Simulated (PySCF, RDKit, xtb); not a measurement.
# Solving GePH3F+, step by step

Given the formula GePH3F+ (charge +1) and nothing else, which arrangement of the atoms is the most stable in the gas at 298.15 K, and what are its properties?

The funnel: GFN2-xTB relaxations, single points with a density functional, relaxations at B3LYP-D3(BJ)/def2-SVP, harmonic vibrations (at GFN2-xTB), and a last energy at a higher level. All values are calculated.

1 further run of the same task is left out (it didn't finish).

### Step 1. Possible bonding patterns

Some candidates differ only in stereo marks on atoms with equal hydrogens, so they are the same structure drawn twice.

A program enumerates the bonding patterns with one Lewis structure each (two rings at most, one unusual centre or charged pair), with their diastereomers. O–O, O–halogen and N–halogen bonds and N–N–N chains are not drawn. That gives 7 candidates.

```
label           SMILES     spin
 c223   [F][Ge][P@H3+]  singlet
 c571   [F][Ge][P@H3+]  triplet
 c588   F[P@H+]=[GeH2]  singlet
 c724    F[P@H2+][GeH]  triplet
 c835    F[P@H2+][GeH]  singlet
 c847  [F][GeH]=[PH2+]  singlet
 c856  F[P@@H+]=[GeH2]  singlet
```

Candidates are built by distance geometry, with a force field where one applies, in up to four conformers (letters a to d). 16 starts with atoms placed at random are added, to find patterns that the rules miss.

### Step 2. Search with GFN2-xTB

All 25 starts are relaxed the same way. One of them, c926 (atoms placed at random), in full:

The input, start.xyz:

```xyz
6
c926
F      1.279480     1.712010    -0.255810
Ge    -0.260660     0.040100    -0.451280
P     -0.242900     1.027910     1.262970
H     -2.138760     0.361220    -0.343850
H     -0.783720    -0.510320     0.953120
H      1.472230    -0.520880    -1.529460
```

Run with:

```console
$ xtb start.xyz --gfn 2 --opt --chrg 1
```

Log, cut to the lines that bear on the results:

```text
* xtb version 6.7.1
[...]
          :  # basis functions                  27          :
[...]
          :  # electrons                        18          :
[...]
          :  Hamiltonian                  GFN2-xTB          :
[...]
          :  net charge                          1          :
          :  unpaired electrons                  0          :
[...]
   *** convergence criteria satisfied after 33 iterations ***
[...]
   *** GEOMETRY OPTIMIZATION CONVERGED AFTER 36 ITERATIONS ***
[...]
   *** convergence criteria satisfied after 3 iterations ***
[...]
         ::                     SUMMARY                     ::
         :::::::::::::::::::::::::::::::::::::::::::::::::::::
         :: total energy             -10.292156780800 Eh    ::
         :: gradient norm              0.000519053414 Eh/a0 ::
         :: HOMO-LUMO gap              2.475277337521 eV    ::
         ::.................................................::
         :: SCC energy               -10.312092971907 Eh    ::
         :: -> isotropic ES            0.080045233957 Eh    ::
         :: -> anisotropic ES         -0.014170462112 Eh    ::
         :: -> anisotropic XC          0.004238897913 Eh    ::
         :: -> dispersion             -0.002584575894 Eh    ::
         :: repulsion energy           0.019936191106 Eh    ::
         :: add. restraining           0.000000000000 Eh    ::
         :: total charge               1.000000000000 e     ::
         :::::::::::::::::::::::::::::::::::::::::::::::::::::
[...]
         9        2.0000           -0.6025417             -16.3960 (HOMO)
        10                         -0.5115770             -13.9207 (LUMO)
[...]
          | TOTAL ENERGY              -10.292156780800 Eh   |
          | GRADIENT NORM               0.000519053414 Eh/α |
          | HOMO-LUMO GAP               2.475277337521 eV   |
           -------------------------------------------------
[...]
```

### Step 3. The minima found

25 of the 25 relaxations converged; the search merged 12 into others by its test of bonds and energy. 13 distinct structures remain:

```
label             start            SMILES after     spin  energy (kcal/mol)           note
c223a             drawn          [F][Ge][P@H3+]  singlet                0.0               
 c735            random         [F][Ge].[PH3] ‡  singlet               15.5  loosely bound
 c763  random and drawn         [F][GeH][PH2] ‡  singlet               26.4               
 c331  random and drawn           F[P@H2+][GeH]  singlet               26.6               
 c646            random         [PH2][F][GeH] ‡  singlet               32.6               
 c926            random         [PH2][F][GeH] ‡  singlet               32.7               
 c534            random  [F]1[PH][Ge]1.[H][H] ‡  singlet               39.9     fell apart
 c162            random        [F][PH2].[GeH] ‡  singlet               44.4  loosely bound
c856a             drawn         [F][PH][GeH2] ‡  singlet               45.0               
 c578            random         [F][PH][GeH2] ‡  singlet               45.9               
 c993            random        [F][PH].[GeH2] ‡  singlet               80.2     fell apart
c571a             drawn          [F][Ge][P@H3+]  triplet               88.1               
c724b             drawn           F[P@H2+][GeH]  triplet               91.0
```

‡ marks the bonded skeleton alone, with all bonds drawn single: no Lewis structure was assigned that passes a check against the bond lengths.

GFN2-xTB has no spin polarisation, so it can't rank spin states and is rough for open shells.

### Step 4. Second filter: single points

A choice of the minima (the low ones first, few conformers of a pattern, up to a cap) and the lowest that fell apart get a single point at r2SCAN-D4/def2-SVP on the tight-binding geometry, and one at HF/STO-3G for comparison. Some singlets are also tried as triplets at the same geometry (label ending in t). The first, c223a:

The input, job.py:

```python
from pyscf import gto, dft

mol = gto.Mole()
mol.atom = '''
F   -1.887397  -0.337059   0.709631
Ge  -2.188753  -1.108421  -0.830775
P    0.012762  -0.002819  -1.712128
H    1.096062  -0.298363  -0.893772
H   -0.007549   1.378353  -1.561943
H    0.600807  -0.112892  -2.960956
'''
mol.verbose = 3
mol.basis = 'def2-svp'
mol.charge = 1
mol.max_memory = 3720
mol.spin = 0
mol.build()

mf = dft.RKS(mol, xc='r2scan')
mf = mf.density_fit(auxbasis='def2-universal-jkfit')
mf.grids.level = 3
mf.conv_tol = 1e-09
mf.max_cycle = 100
mf.disp = 'd4'
mf.kernel()
if not mf.converged:
    mf = mf.newton().run(mf.mo_coeff, mf.mo_occ)

e_tot = mf.e_tot
print('E(%s) = %.9f' % ('R2SCAN', e_tot))
```

Run with:

```console
$ OMP_NUM_THREADS=2 python job.py
```

Log:

```text
converged SCF energy = -2519.22594411996
E(R2SCAN) = -2519.225944120
```

It took 6.3 s on 2 threads of Arm Neoverse V2, shared host; peak memory 0.37 GiB.

Relative energies in kcal/mol, each column from its lowest structure that stays in one piece:

```
 label                  SMILES     spin  GFN2-xTB  HF/STO-3G  r2SCAN-D4/def2-SVP
 c223a          [F][Ge][P@H3+]  singlet       0.0        0.0                 0.0
  c735         [F][Ge].[PH3] ‡  singlet      15.5       44.2                18.5
  c763         [F][GeH][PH2] ‡  singlet      26.4       21.2                25.1
  c331           F[P@H2+][GeH]  singlet      26.6       51.6                40.2
  c534  [F]1[PH][Ge]1.[H][H] ‡  singlet      39.9       87.0                67.0
c223at          [F][Ge][P@H3+]  triplet         –          –                67.2
 c735t         [F][Ge].[PH3] ‡  triplet         –          –                92.4
 c763t         [F][GeH][PH2] ‡  triplet         –          –               104.9
```

‡ marks the bonded skeleton alone, with all bonds drawn single: no Lewis structure was assigned that passes a check against the bond lengths.

[end of part 1 of 4]
